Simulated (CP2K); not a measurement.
# SnCl4 (tin tetrachloride): GFN2-xTB

What is the vertical electron affinity of SnCl4 (tin tetrachloride) at GFN2-xTB? 

Program for the calculation: CP2K 2026.2.

3 further runs of the same task are left out: 1 that didn't finish, 2 set aside as unsound or not needed.

## (1) Starting point

SnCl4: 5 atoms, total charge 0, spin state singlet. As SMILES, `[Cl][Sn]([Cl])([Cl])[Cl]`. The shape comes from GFN2-xTB, which is rough for such elements, and wasn't checked as a minimum.

Bond lengths: Cl1–Sn2 2.316 Å, Sn2–Cl3 2.317 Å, Sn2–Cl4 2.316 Å, Sn2–Cl5 2.316 Å. Angles: Cl1–Sn2–Cl3 109.4°, Cl1–Sn2–Cl4 109.5°, Cl1–Sn2–Cl5 109.3°, Cl3–Sn2–Cl4 109.6°, Cl3–Sn2–Cl5 109.4°, Cl4–Sn2–Cl5 109.6°.

## (2) A single-point energy at GFN2-xTB

Contents of mol.inp:

```
&GLOBAL
 PROJECT mol
 RUN_TYPE ENERGY
 PRINT_LEVEL MEDIUM
&END GLOBAL
&FORCE_EVAL
 METHOD Quickstep
 &DFT
  CHARGE 0
  MULTIPLICITY 1
  &QS
   METHOD XTB
   EPS_DEFAULT 1.0E-10
   &XTB
    GFN_TYPE TBLITE
    &TBLITE
     METHOD GFN2
    &END TBLITE
    CHECK_ATOMIC_CHARGES F
   &END XTB
  &END QS
  &POISSON
   PERIODIC NONE
   POISSON_SOLVER ANALYTIC
  &END POISSON
  &SCF
   SCF_GUESS ATOMIC
   EPS_SCF 1.0E-07
   MAX_SCF 150
   ADDED_MOS 4
   &DIAGONALIZATION
    ALGORITHM STANDARD
   &END DIAGONALIZATION
   &MIXING
    METHOD DIRECT_P_MIXING
    ALPHA 0.4
   &END MIXING
   &SMEAR ON
    METHOD FERMI_DIRAC
    ELECTRONIC_TEMPERATURE [K] 300
   &END SMEAR
  &END SCF
  &PRINT
   &MOMENTS
    PERIODIC F
    REFERENCE COM
    MAX_MOMENT 1
   &END MOMENTS
   &MO ON
    ENERGIES T
    OCCUPATION_NUMBERS T
    NDIGITS 6
    &EACH
     QS_SCF 0
    &END EACH
    ADD_LAST NUMERIC
   &END MO
   &HIRSHFELD OFF
   &END HIRSHFELD
  &END PRINT
 &END DFT
 &SUBSYS
  &CELL
   ABC [angstrom] 11.3 11.5 11.7
   PERIODIC NONE
  &END CELL
  &COORD
   Cl    -1.109120    -0.162470     2.025240
   Sn    -0.000560    -0.000790    -0.001920
   Cl     1.923730    -1.289290     0.068230
   Cl    -1.380640    -0.757650    -1.700180
   Cl     0.566590     2.210200    -0.391380
  &END COORD
  &TOPOLOGY
   &CENTER_COORDINATES
   &END CENTER_COORDINATES
  &END TOPOLOGY
 &END SUBSYS
&END FORCE_EVAL
```

Run with:

```
$ OMP_NUM_THREADS=1 cp2k.psmp -i mol.inp > mol.out 2>&1
```

What it wrote:

```text
CP2K| version string:                                       CP2K version 2026.2
[...]
 GLOBAL| Method name                                                        CP2K
[...]
 GLOBAL| Run type                                                         ENERGY
[...]
                             - Atoms:                                          5
[...]
                             - Spherical basis functions:                     45
[...]
 Number of electrons:                                                         32
[...]
  *** SCF run converged in    24 steps ***
[...]
  Fermi energy:                                                -0.39477679428240
[...]
 TB_DIPOLE| Moment [Debye]         -0.00671518      -0.00104231      -0.01276593
 TB_DIPOLE| Derivative [a.u.]       0.00000000       0.00000000       0.00000000
[...]
 ENERGY| Total FORCE_EVAL ( QS ) energy [hartree]            -20.461369589070948
[...]
```

Wall time 0.88 s (1 thread of Intel Xeon 6975P-C (Granite Rapids), shared host); peak memory 0.19 GiB.

## (3) The doublet anion at the same level

Contents of job.inp:

```
&GLOBAL
  PROJECT_NAME job
  RUN_TYPE ENERGY
  PRINT_LEVEL MEDIUM
&END GLOBAL

&FORCE_EVAL
  METHOD Quickstep
  &DFT
    CHARGE -1
    MULTIPLICITY 2
    UKS T
    &QS
      METHOD XTB
      EPS_DEFAULT 1.0E-10
      &XTB
        GFN_TYPE TBLITE
        &TBLITE
          METHOD GFN2
        &END TBLITE
        CHECK_ATOMIC_CHARGES F
      &END XTB
    &END QS
    ! isolated system
    &POISSON
      PERIODIC NONE
      POISSON_SOLVER ANALYTIC
    &END POISSON
    ! SCF settings
    &SCF
      SCF_GUESS ATOMIC
      EPS_SCF 1.0E-07
      MAX_SCF 150
      ADDED_MOS 8
      &DIAGONALIZATION
        ALGORITHM STANDARD
      &END DIAGONALIZATION
      &MIXING
        METHOD DIRECT_P_MIXING
        ALPHA 0.4
      &END MIXING
    &END SCF
    &PRINT
      &MOMENTS
        PERIODIC F
        REFERENCE COM
        MAX_MOMENT 1
      &END MOMENTS
      &MO ON
        ENERGIES T
        OCCUPATION_NUMBERS T
        NDIGITS 6
        &EACH
          QS_SCF 0
        &END EACH
        ADD_LAST NUMERIC
      &END MO
      &HIRSHFELD OFF
      &END HIRSHFELD
    &END PRINT
  &END DFT
  &SUBSYS
    &CELL
      ABC 11.3 11.5 11.7
      PERIODIC NONE
    &END CELL
    &COORD
      Cl    -1.109120    -0.162470     2.025240
      Sn    -0.000560    -0.000790    -0.001920
      Cl     1.923730    -1.289290     0.068230
      Cl    -1.380640    -0.757650    -1.700180
      Cl     0.566590     2.210200    -0.391380
    &END COORD
    &TOPOLOGY
      &CENTER_COORDINATES
      &END CENTER_COORDINATES
    &END TOPOLOGY
  &END SUBSYS
&END FORCE_EVAL
```

Run with:

```
$ OMP_NUM_THREADS=1 cp2k.psmp -i job.inp > job.out 2>&1
```

What it wrote:

```text
CP2K| version string:                                       CP2K version 2026.2
[...]
 GLOBAL| Method name                                                        CP2K
[...]
 GLOBAL| Run type                                                         ENERGY
[...]
                             - Atoms:                                          5
[...]
                             - Spherical basis functions:                     45
[...]
 Number of electrons:                                                         17
[...]
  *** SCF run converged in    19 steps ***
[...]
  Fermi energy:                                                -0.19958382194816
[...]
 TB_DIPOLE| Moment [Debye]         -0.00820109      -0.00007587      -0.01413501
 TB_DIPOLE| Derivative [a.u.]       0.00000000       0.00000000       0.00000000
[...]
 ENERGY| Total FORCE_EVAL ( QS ) energy [hartree]            -20.743674354046231
[...]
```

It took 0.94 s on 1 thread of Intel Xeon 6975P-C (Granite Rapids), shared host; peak memory 0.18 GiB.

## (4) What came out

At GFN2-xTB:

```
                                                quantity         value
                             singlet SnCl4: total energy  -20.46137 Eh
singlet SnCl4: dipole moment (from atomic charges alone)        0.01 D
                              singlet SnCl4: HOMO energy     -12.52 eV
                              singlet SnCl4: LUMO energy      -9.86 eV
                            singlet SnCl4: HOMO–LUMO gap       2.65 eV
                             doublet anion: total energy  -20.74367 Eh
       doublet anion: HOMO energy (highest over α and β)      -5.52 eV
        doublet anion: LUMO energy (lowest over α and β)      -5.34 eV
       vertical electron affinity (to the doublet anion)      7.682 eV
```

At fixed nuclei the extra electron is bound by 7.68 eV (177 kcal/mol). A minimal valence basis can't be trusted even for the sign of an electron affinity. No empirical shift is applied, and without it xTB methods put this difference several eV too high.
